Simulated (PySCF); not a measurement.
**C₃H₆F₂Ge: core binding energies at several levels of theory**

Aim: compute the core binding energies of C₃H₆F₂Ge (`F[C@@H]1C[C@H](F)[GeH2]1`) at several levels, and see how far they spread and what each costs.

Programs: PySCF 2.14.0, with density-fitted response routines of our own. Each step states its level of theory. These are calculated values for one molecule in the gas phase, unless marked as measured. Atoms count from 0, in the outputs and in this text.

### 1 Starting geometry

12 atoms, charge 0, multiplicity 1; geometry from: GFN2-xTB. The atoms were then displaced at random by about 0.01 Å, so the start is not that level's minimum.

Bonds of the start (Å): F0–C1 1.36, C1–C2 1.54, C2–C3 1.55, C3–F4 1.39, C3–Ge5 1.98, Ge5–C1 2.01, C1–H6 1.09, C2–H7 1.06, C2–H8 1.11, C3–H9 1.08, Ge5–H10 1.51, Ge5–H11 1.52.

### 2 Relaxing the molecule at PBE0-D3(BJ)/def2-SVP

The job: settings as JSON, then the geometry in Å.

```
{"job": {"xc": "PBE0", "basis": "def2-SVP", "d3": "d3bj", "grid": 1, "shake": 0.01, "kind": "geom"}, "charge": 0, "multiplicity": 1}
F      0.069300     2.266520     0.525830
C      0.148590     1.166690    -0.272500
C     -1.081160     0.239540    -0.157200
C     -0.352310    -1.133880    -0.163920
F     -0.963180    -2.023920     0.716780
Ge     1.367930    -0.299050     0.362900
H      0.328400     1.528000    -1.289740
H     -1.806780     0.390030    -0.920170
H     -1.521570     0.399620     0.848960
H     -0.420490    -1.624460    -1.129030
H      1.626970    -0.299650     1.851170
H      2.643990    -0.637700    -0.382100
```

The run is started by

```console
$ OMP_NUM_THREADS=1 python probes_run.py task.json out
```

This one command runs all jobs of the session in turn.

Log:

```text
step   0  E = -2393.47547270  max force = 0.038977
step   1  E = -2393.47677259  max force = 0.016047
step   2  E = -2393.47962074  max force = 0.004502
step   3  E = -2393.48014560  max force = 0.002560
step   4  E = -2393.48028319  max force = 0.001513
step   5  E = -2393.48045180  max force = 0.001462
step   6  E = -2393.48057126  max force = 0.001805
step   7  E = -2393.48065633  max force = 0.001481
step   8  E = -2393.48069642  max force = 0.000717
step   9  E = -2393.48071685  max force = 0.000567
step  10  E = -2393.48073049  max force = 0.000688
step  11  E = -2393.48073805  max force = 0.000383
optimisation converged
```

It took 96 s on 1 thread of Intel Xeon 6975P-C, shared host; peak memory 0.52 GiB.

The steps of the relaxation:

```
step  energy from step 0 (eV)  largest force component (eV/Å)
   0                   0.0000                          2.0043
   1                  -0.0354                          0.8252
   2                  -0.1129                          0.2315
   3                  -0.1272                          0.1316
   4                  -0.1309                          0.0778
   5                  -0.1355                          0.0752
   6                  -0.1387                          0.0928
   7                  -0.1411                          0.0762
   8                  -0.1421                          0.0369
   9                  -0.1427                          0.0292
  10                  -0.1431                          0.0354
  11                  -0.1433                          0.0197
```

Close pairs (by a distance rule), those that changed most:

```
   bond  before (Å)  after (Å)  change (Å)
  C2–H7       1.064      1.102      +0.039
  C3–F4       1.393      1.368      -0.026
Ge5–H10       1.511      1.535      +0.024
Ge5–H11       1.516      1.539      +0.023
  C2–C3       1.555      1.534      -0.020
  C3–H9       1.085      1.103      +0.019
 C3–Ge5       1.983      2.000      +0.017
 C1–Ge5       2.010      1.999      -0.011
```

The next job starts from the end point, and lists it.

```
                         at the end point                value
  point group (found at 0.08 Å tolerance)                   Cs
rotational constants (GHz, main isotopes)  3.007, 1.992, 1.313
                        dipole moment (D)                 1.70
```

### 3 X-ray photoelectron lines: SCAN, X2C

The job: settings as JSON, then the geometry in Å.

```
{"job": {"kind": "xps"}, "charge": 0, "multiplicity": 1}
F      1.116964     2.095371     0.425068
C      0.785503     0.933537    -0.217109
C     -0.726089     0.721437    -0.375277
C     -0.832672    -0.805046    -0.261429
F     -1.982413    -1.236932     0.340002
Ge     0.896509    -0.815722     0.743681
H      1.313725     0.908233    -1.185451
H     -1.188273     1.175196    -1.267272
H     -1.214019     1.153710     0.514695
H     -0.742774    -1.304348    -1.241341
H      0.702498    -0.674219     2.259487
H      2.002231    -1.827928     0.395935
```

Level: delta-SCF UKS SCAN, pcX-2 on the ionised atom, pcseg-1 elsewhere, spin-free X2C.

Log:

```text
ground state, core basis on atom 0 (F), 158 functions
  cycle   1  E = -2411.55721447  |g| = 6.66e-01
  cycle   2  E = -2411.41471909  |g| = 1.16e+00
  cycle   3  E = -2411.62797201  |g| = 1.06e-01
  cycle   4  E = -2411.62961852  |g| = 5.26e-02
  cycle   5  E = -2411.63027008  |g| = 1.19e-02
  cycle   6  E = -2411.63030920  |g| = 5.18e-03
  cycle   7  E = -2411.63031462  |g| = 9.89e-04
  cycle   8  E = -2411.63031719  |g| = 3.36e-04
  E(ground) = -2411.76451933 Eh
hole in F 1s of atom 0
  cycle   1  E = -2385.28231772  |g| = 2.58e+00
  cycle   2  E = -2383.86794592  |g| = 2.61e+00
  cycle   3  E = -2385.45219050  |g| = 1.16e+00
  cycle   4  E = -2386.13364266  |g| = 3.58e-01
  cycle   5  E = -2386.17663610  |g| = 1.10e-01
  cycle   6  E = -2386.17979866  |g| = 5.80e-02
  cycle   7  E = -2386.18113506  |g| = 1.00e-02
  cycle   8  E = -2386.18117232  |g| = 3.51e-03
  cycle   9  E = -2386.18117715  |g| = 9.89e-04
  cycle  10  E = -2386.18117860  |g| = 3.89e-04
  E(ion) = -2386.32066809 Eh   <S^2> = 0.7571   hole on atom = 1.000   binding energy = 692.362 eV
ground state, core basis on atom 1 (C), 158 functions
  cycle   1  E = -2411.59101967  |g| = 8.98e-02
  cycle   2  E = -2411.58933832  |g| = 1.24e-01
  cycle   3  E = -2411.59170282  |g| = 2.15e-02
  cycle   4  E = -2411.59176817  |g| = 7.36e-03
  cycle   5  E = -2411.59178518  |g| = 1.11e-03
  cycle   6  E = -2411.59178366  |g| = 2.42e-04
  E(ground) = -2411.72312397 Eh
hole in C 1s of atom 1
  cycle   1  E = -2400.26109548  |g| = 1.51e+00
  cycle   2  E = -2396.63515642  |g| = 2.87e+00
  cycle   3  E = -2400.39367822  |g| = 1.05e+00
  cycle   4  E = -2400.76741650  |g| = 4.51e-01
  cycle   5  E = -2400.82805280  |g| = 1.93e-01
  cycle   6  E = -2400.83808461  |g| = 7.96e-02
  cycle   7  E = -2400.84022902  |g| = 1.47e-02
  cycle   8  E = -2400.84029524  |g| = 8.44e-03
  cycle   9  E = -2400.84033151  |g| = 2.61e-03
  cycle  10  E = -2400.84033678  |g| = 1.27e-03
  cycle  11  E = -2400.84033726  |g| = 4.81e-04
  E(ion) = -2400.97193904 Eh   <S^2> = 0.7744   hole on atom = 1.000   binding energy = 292.555 eV
ground state, core basis on atom 2 (C), 158 functions
  cycle   1  E = -2411.58690953  |g| = 5.82e-02
  cycle   2  E = -2411.58687965  |g| = 2.31e-02
  cycle   3  E = -2411.58686136  |g| = 2.55e-02
  cycle   4  E = -2411.58698284  |g| = 3.15e-03
  cycle   5  E = -2411.58698638  |g| = 7.13e-04
  cycle   6  E = -2411.58698463  |g| = 1.34e-04
  E(ground) = -2411.71901425 Eh
hole in C 1s of atom 2
  cycle   1  E = -2400.32098772  |g| = 1.51e+00
  cycle   2  E = -2399.36467164  |g| = 2.02e+00
  cycle   3  E = -2400.80845114  |g| = 4.64e-01
  cycle   4  E = -2400.85208062  |g| = 3.38e-01
  cycle   5  E = -2400.88915132  |g| = 5.77e-02
  cycle   6  E = -2400.89032091  |g| = 8.62e-03
  cycle   7  E = -2400.89035900  |g| = 4.78e-03
  cycle   8  E = -2400.89037276  |g| = 1.77e-03
  cycle   9  E = -2400.89037500  |g| = 1.02e-03
  cycle  10  E = -2400.89037697  |g| = 4.48e-04
  E(ion) = -2401.02120684 Eh   <S^2> = 0.7692   hole on atom = 1.000   binding energy = 291.102 eV
```

Run time: 15 s. Hardware: 1 thread of Intel Xeon 6975P-C, shared host; peak memory 0.54 GiB.

The holes in one table. −ε is the ground-state orbital energy:

```
     hole  stands for                environment  ΔSCF (eV)  −ε (eV)   ⟨S²⟩
F1s on F0      F0, F4  fluorine on an sp3 carbon     692.36    666.6  0.757
C1s on C1      C1, C3  sp3 CH bonded to F and Ge     292.55    276.0  0.774
C1s on C2          C2          sp3 CH2 in a ring     291.10    274.2  0.769
```

Each hole run stands for the others of its class of like atoms.

### 4 Core-electron binding energies: B3LYP, X2C

Settings changed since step 3:

```diff
@@ -1,2 +1,2 @@
-{"job": {"kind": "xps"}, "charge": 0, "multiplicity": 1}
+{"job": {"kind": "xps", "xc": "B3LYP"}, "charge": 0, "multiplicity": 1}
 F      1.116964     2.095371     0.425068
```

With the program's defaults for keys left out, this is: delta-SCF UKS B3LYP, pcX-2 on the ionised atom, pcseg-1 elsewhere, spin-free X2C.

Log:

```text
ground state, core basis on atom 0 (F), 158 functions
  cycle   1  E = -2411.75480792  |g| = 6.35e-01
  cycle   2  E = -2411.66762575  |g| = 1.01e+00
  cycle   3  E = -2411.82027732  |g| = 7.66e-02
  cycle   4  E = -2411.82111439  |g| = 3.97e-02
  cycle   5  E = -2411.82150444  |g| = 6.12e-03
  cycle   6  E = -2411.82151269  |g| = 2.16e-03
  cycle   7  E = -2411.82151311  |g| = 2.90e-04
  E(ground) = -2411.82519240 Eh
hole in F 1s of atom 0
  cycle   1  E = -2385.48401334  |g| = 2.60e+00
  cycle   2  E = -2385.03650102  |g| = 2.34e+00
  cycle   3  E = -2386.20256188  |g| = 6.19e-01
  cycle   4  E = -2386.32556070  |g| = 3.69e-01
  cycle   5  E = -2386.38913416  |g| = 4.24e-02
  cycle   6  E = -2386.38972880  |g| = 1.79e-02
  cycle   7  E = -2386.38986478  |g| = 5.29e-03
  cycle   8  E = -2386.38987144  |g| = 1.44e-03
  cycle   9  E = -2386.38987445  |g| = 4.07e-04
  E(ion) = -2386.39349296 Eh   <S^2> = 0.7549   hole on atom = 1.000   binding energy = 692.032 eV
ground state, core basis on atom 1 (C), 158 functions
  cycle   1  E = -2411.77560337  |g| = 7.13e-02
  cycle   2  E = -2411.77461528  |g| = 9.63e-02
  cycle   3  E = -2411.77617419  |g| = 1.09e-02
  cycle   4  E = -2411.77619259  |g| = 3.96e-03
  cycle   5  E = -2411.77619563  |g| = 3.43e-04
  E(ground) = -2411.77964545 Eh
hole in C 1s of atom 1
  cycle   1  E = -2400.45083493  |g| = 1.52e+00
  cycle   2  E = -2397.48237067  |g| = 2.75e+00
  cycle   3  E = -2400.75381491  |g| = 8.11e-01
  cycle   4  E = -2400.97216694  |g| = 3.91e-01
  cycle   5  E = -2401.02044294  |g| = 1.15e-01
  cycle   6  E = -2401.02432346  |g| = 4.35e-02
  cycle   7  E = -2401.02496634  |g| = 7.98e-03
  cycle   8  E = -2401.02498494  |g| = 3.91e-03
  cycle   9  E = -2401.02499364  |g| = 1.21e-03
  cycle  10  E = -2401.02499537  |g| = 5.24e-04
  cycle  11  E = -2401.02499544  |g| = 1.56e-04
  E(ion) = -2401.02839438 Eh   <S^2> = 0.7628   hole on atom = 1.000   binding energy = 292.556 eV
ground state, core basis on atom 2 (C), 158 functions
  cycle   1  E = -2411.77180085  |g| = 4.76e-02
  cycle   2  E = -2411.77169241  |g| = 3.54e-02
  cycle   3  E = -2411.77188650  |g| = 1.71e-02
  cycle   4  E = -2411.77194118  |g| = 3.20e-03
  cycle   5  E = -2411.77194195  |g| = 3.76e-04
  E(ground) = -2411.77551780 Eh
hole in C 1s of atom 2
  cycle   1  E = -2400.51106121  |g| = 1.52e+00
  cycle   2  E = -2399.80389799  |g| = 1.89e+00
  cycle   3  E = -2401.02489929  |g| = 3.52e-01
  cycle   4  E = -2401.05476697  |g| = 2.31e-01
  cycle   5  E = -2401.07169519  |g| = 3.33e-02
  cycle   6  E = -2401.07212448  |g| = 5.94e-03
  cycle   7  E = -2401.07214378  |g| = 2.57e-03
  cycle   8  E = -2401.07214656  |g| = 8.54e-04
  cycle   9  E = -2401.07214851  |g| = 2.70e-04
  E(ion) = -2401.07562386 Eh   <S^2> = 0.7604   hole on atom = 1.000   binding energy = 291.159 eV
```

Wall time 21 s (1 thread of Intel Xeon 6975P-C, shared host); peak memory 0.66 GiB.

The holes in one table. −ε is the ground-state orbital energy:

```
     hole  stands for                environment  ΔSCF (eV)  −ε (eV)   ⟨S²⟩
F1s on F0      F0, F4  fluorine on an sp3 carbon     692.03    672.0  0.755
C1s on C1      C1, C3  sp3 CH bonded to F and Ge     292.56    279.3  0.763
C1s on C2          C2          sp3 CH2 in a ring     291.16    277.5  0.760
```

Each hole run stands for the others of its class of like atoms.

### 5 X-ray photoelectron lines: PBE0, X2C

Settings changed since step 4:

```diff
@@ -1,2 +1,2 @@
-{"job": {"kind": "xps", "xc": "B3LYP"}, "charge": 0, "multiplicity": 1}
+{"job": {"kind": "xps", "xc": "PBE0"}, "charge": 0, "multiplicity": 1}
 F      1.116964     2.095371     0.425068
```

Method: delta-SCF UKS PBE0, pcX-2 on the ionised atom, pcseg-1 elsewhere, spin-free X2C.

Log:

```text
ground state, core basis on atom 0 (F), 158 functions
  cycle   1  E = -2411.11304571  |g| = 5.92e-01
  cycle   2  E = -2411.05420744  |g| = 8.80e-01
  cycle   3  E = -2411.17135707  |g| = 6.40e-02
  cycle   4  E = -2411.17195992  |g| = 3.28e-02
  cycle   5  E = -2411.17222820  |g| = 5.21e-03
  cycle   6  E = -2411.17223470  |g| = 1.30e-03
  cycle   7  E = -2411.17223647  |g| = 2.91e-04
  E(ground) = -2411.17508404 Eh
hole in F 1s of atom 0
  cycle   1  E = -2384.85287992  |g| = 2.60e+00
  cycle   2  E = -2384.69380484  |g| = 2.15e+00
  cycle   3  E = -2385.66459338  |g| = 4.64e-01
  cycle   4  E = -2385.72053543  |g| = 2.90e-01
  cycle   5  E = -2385.76136810  |g| = 2.93e-02
  cycle   6  E = -2385.76171135  |g| = 9.17e-03
  cycle   7  E = -2385.76175516  |g| = 2.63e-03
  cycle   8  E = -2385.76175843  |g| = 1.12e-03
  cycle   9  E = -2385.76175881  |g| = 2.69e-04
  E(ion) = -2385.76456239 Eh   <S^2> = 0.7556   hole on atom = 1.000   binding energy = 691.456 eV
ground state, core basis on atom 1 (C), 158 functions
  cycle   1  E = -2411.12698049  |g| = 9.06e-02
  cycle   2  E = -2411.12591808  |g| = 1.07e-01
  cycle   3  E = -2411.12776217  |g| = 1.64e-02
  cycle   4  E = -2411.12780700  |g| = 4.10e-03
  cycle   5  E = -2411.12780931  |g| = 3.76e-04
  E(ground) = -2411.13044303 Eh
hole in C 1s of atom 1
  cycle   1  E = -2399.82168232  |g| = 1.52e+00
  cycle   2  E = -2398.18034959  |g| = 2.29e+00
  cycle   3  E = -2400.26942861  |g| = 5.32e-01
  cycle   4  E = -2400.36556547  |g| = 2.90e-01
  cycle   5  E = -2400.39271316  |g| = 7.48e-02
  cycle   6  E = -2400.39461247  |g| = 2.09e-02
  cycle   7  E = -2400.39478353  |g| = 6.45e-03
  cycle   8  E = -2400.39481493  |g| = 2.55e-03
  cycle   9  E = -2400.39482109  |g| = 1.69e-03
  cycle  10  E = -2400.39482287  |g| = 6.21e-04
  cycle  11  E = -2400.39482403  |g| = 1.51e-04
  E(ion) = -2400.39740822 Eh   <S^2> = 0.7673   hole on atom = 1.000   binding energy = 292.061 eV
ground state, core basis on atom 2 (C), 158 functions
  cycle   1  E = -2411.12315626  |g| = 6.24e-02
  cycle   2  E = -2411.12308778  |g| = 3.20e-02
  cycle   3  E = -2411.12319638  |g| = 2.27e-02
  cycle   4  E = -2411.12330478  |g| = 2.73e-03
  cycle   5  E = -2411.12330597  |g| = 3.51e-04
  E(ground) = -2411.12605766 Eh
hole in C 1s of atom 2
  cycle   1  E = -2399.88303253  |g| = 1.52e+00
  cycle   2  E = -2399.34368448  |g| = 1.75e+00
  cycle   3  E = -2400.40034247  |g| = 3.31e-01
  cycle   4  E = -2400.43032684  |g| = 1.94e-01
  cycle   5  E = -2400.44237229  |g| = 2.91e-02
  cycle   6  E = -2400.44270590  |g| = 5.21e-03
  cycle   7  E = -2400.44272217  |g| = 2.48e-03
  cycle   8  E = -2400.44272797  |g| = 9.26e-04
  cycle   9  E = -2400.44272894  |g| = 2.46e-04
  E(ion) = -2400.44539662 Eh   <S^2> = 0.7638   hole on atom = 1.000   binding energy = 290.636 eV
```

Run time: 22 s. Hardware: 1 thread of Intel Xeon 6975P-C, shared host; peak memory 0.71 GiB.

Binding energies by hole, beside the orbital energy of the ground state; the difference holds orbital relaxation and, for a density functional, its self-interaction error:

```
     hole  stands for                environment  ΔSCF (eV)  −ε (eV)   ⟨S²⟩
F1s on F0      F0, F4  fluorine on an sp3 carbon     691.46    674.4  0.756
C1s on C1      C1, C3  sp3 CH bonded to F and Ge     292.06    280.7  0.767
C1s on C2          C2          sp3 CH2 in a ring     290.64    278.9  0.764
```

Each hole run stands for the others of its class of like atoms.

### 6 Core-electron binding energies: PBE, X2C

Settings changed since step 5:

```diff
@@ -1,2 +1,2 @@
-{"job": {"kind": "xps", "xc": "PBE0"}, "charge": 0, "multiplicity": 1}
+{"job": {"kind": "xps", "xc": "PBE"}, "charge": 0, "multiplicity": 1}
 F      1.116964     2.095371     0.425068
```

With the program's defaults for keys left out, this is: delta-SCF UKS PBE, pcX-2 on the ionised atom, pcseg-1 elsewhere, spin-free X2C.

Log:

```text
ground state, core basis on atom 0 (F), 158 functions
  cycle   1  E = -2411.05023127  |g| = 6.24e-01
  cycle   2  E = -2410.87870524  |g| = 1.19e+00
  cycle   3  E = -2411.11680113  |g| = 1.13e-01
  cycle   4  E = -2411.11869175  |g| = 5.85e-02
  cycle   5  E = -2411.11944174  |g| = 1.16e-02
  cycle   6  E = -2411.11947733  |g| = 6.06e-03
  cycle   7  E = -2411.11948389  |g| = 8.82e-04
  cycle   8  E = -2411.11948494  |g| = 2.76e-04
  E(ground) = -2411.12347118 Eh
hole in F 1s of atom 0
  cycle   1  E = -2384.80532893  |g| = 2.61e+00
  cycle   2  E = -2382.87434292  |g| = 2.87e+00
  cycle   3  E = -2384.70547228  |g| = 1.37e+00
  cycle   4  E = -2385.65450219  |g| = 4.22e-01
  cycle   5  E = -2385.71015987  |g| = 1.38e-01
  cycle   6  E = -2385.71555630  |g| = 6.87e-02
  cycle   7  E = -2385.71757449  |g| = 1.35e-02
  cycle   8  E = -2385.71765185  |g| = 4.01e-03
  cycle   9  E = -2385.71765584  |g| = 1.39e-03
  cycle  10  E = -2385.71765547  |g| = 2.27e-04
  E(ion) = -2385.72157780 Eh   <S^2> = 0.7546   hole on atom = 1.000   binding energy = 691.221 eV
ground state, core basis on atom 1 (C), 158 functions
  cycle   1  E = -2411.07375151  |g| = 9.91e-02
  cycle   2  E = -2411.07110332  |g| = 1.41e-01
  cycle   3  E = -2411.07437973  |g| = 3.22e-02
  cycle   4  E = -2411.07455072  |g| = 9.26e-03
  cycle   5  E = -2411.07456926  |g| = 8.23e-04
  cycle   6  E = -2411.07457145  |g| = 2.20e-04
  E(ground) = -2411.07825954 Eh
hole in C 1s of atom 1
  cycle   1  E = -2399.78436099  |g| = 1.53e+00
  cycle   2  E = -2395.64987041  |g| = 3.09e+00
  cycle   3  E = -2399.85169151  |g| = 1.12e+00
  cycle   4  E = -2400.26544072  |g| = 5.13e-01
  cycle   5  E = -2400.34022781  |g| = 2.30e-01
  cycle   6  E = -2400.35498040  |g| = 9.42e-02
  cycle   7  E = -2400.35807551  |g| = 1.58e-02
  cycle   8  E = -2400.35814763  |g| = 7.52e-03
  cycle   9  E = -2400.35817887  |g| = 1.60e-03
  cycle  10  E = -2400.35817938  |g| = 4.37e-04
  E(ion) = -2400.36181332 Eh   <S^2> = 0.7636   hole on atom = 1.000   binding energy = 291.609 eV
ground state, core basis on atom 2 (C), 158 functions
  cycle   1  E = -2411.07012036  |g| = 7.81e-02
  cycle   2  E = -2411.06966150  |g| = 5.78e-02
  cycle   3  E = -2411.06994920  |g| = 4.38e-02
  cycle   4  E = -2411.07032241  |g| = 6.80e-03
  cycle   5  E = -2411.07033252  |g| = 1.04e-03
  cycle   6  E = -2411.07033220  |g| = 3.70e-04
  E(ground) = -2411.07418918 Eh
hole in C 1s of atom 2
  cycle   1  E = -2399.84375596  |g| = 1.53e+00
  cycle   2  E = -2398.46773838  |g| = 2.29e+00
  cycle   3  E = -2400.30370027  |g| = 5.13e-01
  cycle   4  E = -2400.34236225  |g| = 4.32e-01
  cycle   5  E = -2400.40336060  |g| = 6.35e-02
  cycle   6  E = -2400.40503570  |g| = 9.81e-03
  cycle   7  E = -2400.40508107  |g| = 4.21e-03
  cycle   8  E = -2400.40508959  |g| = 1.18e-03
  cycle   9  E = -2400.40508922  |g| = 3.39e-04
  E(ion) = -2400.40883006 Eh   <S^2> = 0.7611   hole on atom = 1.000   binding energy = 290.219 eV
```

It took 10 s on 1 thread of Intel Xeon 6975P-C, shared host; peak memory 0.56 GiB.

Binding energies by hole, beside the orbital energy of the ground state; the difference holds orbital relaxation and, for a density functional, its self-interaction error:

```
     hole  stands for                environment  ΔSCF (eV)  −ε (eV)   ⟨S²⟩
F1s on F0      F0, F4  fluorine on an sp3 carbon     691.22    660.4  0.755
C1s on C1      C1, C3  sp3 CH bonded to F and Ge     291.61    271.4  0.764
C1s on C2          C2          sp3 CH2 in a ring     290.22    269.6  0.761
```

Each hole run stands for the others of its class of like atoms.

(Part 1 of 2 ends here.)
